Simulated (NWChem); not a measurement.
# C2H2BBr (SMILES C#CBBr): levels of theory compared

Aim: a comparison of 4 runs (HF/STO-3G, HF/3-21G, B3LYP/6-31G*) of C2H2BBr. 

The results are computed with NWChem 7.3.0.

## 1. The structure to begin with

The species is C2H2BBr (6 atoms), meant as a singlet with charge 0. SMILES: `C#CBBr`. Geometry: relaxed at GFN2-xTB.

Bond lengths: C1–C2 1.206 Å, C2–B3 1.499 Å, B3–Br4 1.868 Å, C1–H5 1.052 Å, B3–H6 1.172 Å. Angles: C1–C2–B3 178.4°, C2–B3–Br4 119.6°, C2–C1–H5 179.4°, C2–B3–H6 121.6°, Br4–B3–H6 118.8°.

## 2. Energy and forces at HF/STO-3G (run 1)

Input file struct.nw:

```
start struct
title "C2H2BBr"
memory 2200 mb
geometry noautosym nocenter noautoz
 C     0.627660    1.070430   -1.067360
 C     0.238650    0.303170   -0.221690
 B    -0.277940   -0.660910    0.804000
 Br   -1.836790   -1.629950    0.457030
 H     0.975550    1.742550   -1.797740
 H     0.272880   -0.825290    1.825760
end
basis spherical bse
 C library STO-3G
 B library STO-3G
 Br library STO-3G
 H library STO-3G
end
scf
 singlet
 rhf
 thresh 1e-08
 maxiter 80
 print medium
end
task scf gradient
```

The run is started by

```console
$ nwchem struct.nw > struct.out
```

Standard output:

```text
[...]
  functions       =    35
[...]
  wavefunction    = RHF
[...]
         Total SCF energy =  -2644.965167740353
      One-electron energy =  -4032.584769414201
      Two-electron energy =   1219.095247833952
 Nuclear repulsion energy =    168.524353839897
        Time for solution =      1.4s
[...]
                         RHF ENERGY GRADIENTS
    atom               coordinates                        gradient
                 x          y          z           x          y          z
   1 C       1.186105   2.022819  -2.017018    0.027778   0.056189  -0.062951
   2 C       0.450983   0.572908  -0.418933   -0.027129  -0.051218   0.054950
   3 B      -0.525230  -1.248939   1.519340   -0.001271   0.004437  -0.009554
   4 Br     -3.471030  -3.080159   0.863661    0.003906   0.003358  -0.000779
   5 H       1.843522   3.292942  -3.397236   -0.005530  -0.010911   0.012065
   6 H       0.515668  -1.559572   3.450186    0.002245  -0.001856   0.006269
[...]
```

Wall time 2.4 s (1 thread of AMD EPYC 9R45 (Zen 5), shared host); peak memory 0.099 GiB.

## 3. Energy and forces at HF/3-21G (run 2)

Input file run.py:

```python
from ase import Atoms
from ase.calculators.nwchem import NWChem

atoms = Atoms('CCBBrHH', positions=[
    [0.627660, 1.070430, -1.067360],
    [0.238650, 0.303170, -0.221690],
    [-0.277940, -0.660910, 0.804000],
    [-1.836790, -1.629950, 0.457030],
    [0.975550, 1.742550, -1.797740],
    [0.272880, -0.825290, 1.825760],
])

calc = NWChem(
    label='c2h2bbr',
    theory='scf',
    memory='2200 mb',
    basis='3-21G',
    basispar='spherical bse',
    scf={'nopen': '0', 'rhf': None, 'thresh': '1e-08', 'maxiter': '80'},
)
atoms.calc = calc

forces = atoms.get_forces()
print("Total energy (eV):", round(atoms.get_potential_energy(), 6))
print("forces (eV/A):")
for s, f in zip(atoms.symbols, forces):
    print(f"{s:2s} {f[0]:10.5f} {f[1]:10.5f} {f[2]:10.5f}")
print("dipole (e A):", atoms.get_dipole_moment().round(4))
```

The run is started by

```console
$ export ASE_NWCHEM_COMMAND="nwchem PREFIX.nwi > PREFIX.nwo"
$ python run.py
```

Standard output:

```text
Total energy (eV): -72410.484354
forces (eV/A):
C    -0.32057   -0.75714    0.92333
C     0.51401    0.98355   -1.06593
B     1.24627    0.80301    0.22729
Br   -1.43344   -0.97224   -0.17504
H    -0.00812    0.00453   -0.02149
H     0.00185   -0.06171    0.11189
dipole (e A): [ 0.2474  0.2632 -0.1388]
```

The calculator wrote c2h2bbr.nwi:

```
title "c2h2bbr"

permanent_dir c2h2bbr

scratch_dir c2h2bbr

start c2h2bbr

geometry units angstrom nocenter noautosym noautoz
  C  6.2766000000000000e-01 1.0704300000000000e+00 -1.0673600000000001e+00
  C  2.3865000000000000e-01 3.0317000000000000e-01 -2.2169000000000000e-01
  B  -2.7794000000000002e-01 -6.6091000000000000e-01 8.0400000000000005e-01
  Br -1.8367899999999999e+00 -1.6299500000000000e+00 4.5702999999999999e-01
  H  9.7555000000000003e-01 1.7425500000000000e+00 -1.7977399999999999e+00
  H  2.7288000000000001e-01 -8.2528999999999997e-01 1.8257600000000000e+00
end

memory 2200 mb

basis spherical bse noprint
   * library 3-21G
end

scf
  nopen 0
  rhf
  thresh 1e-08
  maxiter 80
end

task scf gradient
```

c2h2bbr.nwo:

```text
Northwest Computational Chemistry Package (NWChem) 7.3.0
             --------------------------------------------------------

           Job information
           ---------------

    nwchem branch   = 7.3.0
    use scalapack   = T
    input           = c2h2bbr.nwi
    prefix          = c2h2bbr.
    data base       = c2h2bbr/c2h2bbr.db
    status          = startup
    nproc           =        1

           Memory information
           ------------------

    heap     =     72089594 doubles =      550.0 Mbytes
    stack    =     72089599 doubles =      550.0 Mbytes
    global   =    144179200 doubles =     1100.0 Mbytes (distinct from heap & stack)
    total    =    288358393 doubles =     2200.0 Mbytes
    verify   = yes
    hardfail = no

[... 120 lines left out ...]
 Total energy =   -2662.043358
[... 1 line left out ...]
 2-e energy   =    1208.284346
[... 8 lines left out ...]
 Convergence threshold     :          1.000E-08
[... 12 lines left out ...]
       Final RHF  results
[... 3 lines left out ...]
      One-electron energy =  -4040.821433381393
[... 1 line left out ...]
 Nuclear repulsion energy =    168.524353839896
[... 45 lines left out ...]
                       ROHF Final Molecular Orbital Analysis
[... 209 lines left out ...]
                 ----------------------------------------
                 |  Time  |  1-e(secs)   |  2-e(secs)   |
                 ----------------------------------------
                 |  CPU   |       0.00   |       0.50   |
                 ----------------------------------------
                 |  WALL  |       0.00   |       0.50   |
                 ----------------------------------------

 Task  times  cpu:        2.1s     wall:        2.1s
 Total times  cpu:        2.1s     wall:        2.1s
```

Run time: 2.9 s. Hardware: 1 thread of AMD EPYC 9R45 (Zen 5), shared host; peak memory 0.099 GiB.

Run 3 isn't shown in full; the table further down has it.

## 4. Energy and gradient at B3LYP/6-31G(d) (spherical functions) (run 4)

Changes to run.py since step 3:

```diff
@@ -3,3 +3,3 @@
 
-atoms = Atoms('CCBBrHH', positions=[
+atoms = Atoms(['C', 'C', 'B', 'Br', 'H', 'H'], positions=[
     [0.627660, 1.070430, -1.067360],
@@ -13,8 +13,8 @@
 calc = NWChem(
-    label='c2h2bbr',
-    theory='scf',
+    label='test',
+    theory='dft',
     memory='2200 mb',
-    basis='3-21G',
+    basis='6-31G*',
     basispar='spherical bse',
-    scf={'nopen': '0', 'rhf': None, 'thresh': '1e-08', 'maxiter': '80'},
+    dft={'xc': 'b3lyp', 'mult': '1', 'grid': 'xfine', 'convergence': 'energy 1e-08', 'iterations': '100', 'mulliken': None},
 )
```

The run is started by

```console
$ export ASE_NWCHEM_COMMAND="nwchem PREFIX.nwi > PREFIX.nwo"
$ python run.py
```

Standard output:

```text
Total energy (eV): -72820.475011
forces (eV/A):
C     0.18188    0.26405   -0.22513
C    -0.34355   -0.56528    0.54646
B     0.78691    0.65301   -0.11570
Br   -0.99327   -0.66247   -0.14120
H     0.21998    0.42639   -0.46599
H     0.14810   -0.11570    0.40161
dipole (e A): [ 0.1823  0.2238 -0.1552]
```

The calculator wrote test.nwi:

```
title "test"

permanent_dir test

scratch_dir test

start test

geometry units angstrom nocenter noautosym noautoz
  C  6.2766000000000000e-01 1.0704300000000000e+00 -1.0673600000000001e+00
  C  2.3865000000000000e-01 3.0317000000000000e-01 -2.2169000000000000e-01
  B  -2.7794000000000002e-01 -6.6091000000000000e-01 8.0400000000000005e-01
  Br -1.8367899999999999e+00 -1.6299500000000000e+00 4.5702999999999999e-01
  H  9.7555000000000003e-01 1.7425500000000000e+00 -1.7977399999999999e+00
  H  2.7288000000000001e-01 -8.2528999999999997e-01 1.8257600000000000e+00
end

memory 2200 mb

basis spherical bse noprint
   * library 6-31G*
end

dft
  xc b3lyp
  mult 1
  grid xfine
  convergence energy 1e-08
  iterations 100
  mulliken
end

task dft gradient
```

test.nwo:

```text
Northwest Computational Chemistry Package (NWChem) 7.3.0
             --------------------------------------------------------

           Job information
           ---------------

    nwchem branch   = 7.3.0
    use scalapack   = T
    input           = test.nwi
    prefix          = test.
    data base       = test/test.db
    status          = startup
    nproc           =        1

           Memory information
           ------------------

    heap     =     72089594 doubles =      550.0 Mbytes
    stack    =     72089599 doubles =      550.0 Mbytes
    global   =    144179200 doubles =     1100.0 Mbytes (distinct from heap & stack)
    total    =    288358393 doubles =     2200.0 Mbytes
    verify   = yes
    hardfail = no

[... 102 lines left out ...]
  convergence criterion.
[... 41 lines left out ...]
          Spatial weights used:  Erf1
[... 31 lines left out ...]
 Total energy =   -2674.588041
[... 43 lines left out ...]
         Total DFT energy =    -2676.103118966418
[... 3 lines left out ...]
 Nuclear repulsion energy =      168.524353839896
[... 624 lines left out ...]
          Convergence on gradient requested:  5.00D-04
[... 28 lines left out ...]
          total energy or number of iterations.
[... 37 lines left out ...]
                 ----------------------------------------
                 |  Time  |  1-e(secs)   |  2-e(secs)   |
                 ----------------------------------------
                 |  CPU   |       0.00   |       3.16   |
                 ----------------------------------------
                 |  WALL  |       0.00   |       3.16   |
                 ----------------------------------------

 Task  times  cpu:       15.7s     wall:       15.7s
 Total times  cpu:       15.7s     wall:       15.7s
```

It took 17 s on 1 thread of AMD EPYC 9R45 (Zen 5), shared host; peak memory 0.13 GiB.

## 5. The series

| run | level | Cartesian functions | iteration cap | energy (Eh) | dipole moment (D) | HOMO energy (eV) | LUMO energy (eV) | wall time |
| --- | --- | --- | --- | --- | --- | --- | --- | --- |
| 1 | HF/STO-3G | no | 80 | -2644.965168 | 1.37 | -8.76 | 4.89 | 2.4 s |
| 2 | HF/3-21G | no | 80 | -2661.036240 | 1.86 | -11.00 | 1.40 | 2.9 s |
| 3 | B3LYP/6-31G* (Cartesian functions) | yes | 100 | -2676.113929 | – | – | – | 19 s |
| 4 | B3LYP/6-31G* (spherical functions) | no | 100 | -2676.103119 | 1.57 | -7.85 | -2.30 | 17 s |

## 6. Outcome

```
                       quantity           value
            run 4: total energy  -2676.10312 Eh
           run 4: dipole moment          1.57 D
             run 4: HOMO energy        -7.85 eV
             run 4: LUMO energy        -2.30 eV
           run 4: HOMO–LUMO gap         5.55 eV
run 4: largest force on an atom      1.202 eV/Å
```

Over runs 1, 2, 4 the dipole moment (its size) runs from 1.37 D (HF/STO-3G) to 1.86 D (HF/3-21G). Over runs 1, 2, 4 the HOMO–LUMO gap runs from 5.55 eV (B3LYP/6-31G*) to 13.64 eV (HF/STO-3G). The two ends differ in method and basis. In run 1 the basis is minimal, so the values are rough. All runs together took 40 s, the longest 19 s.
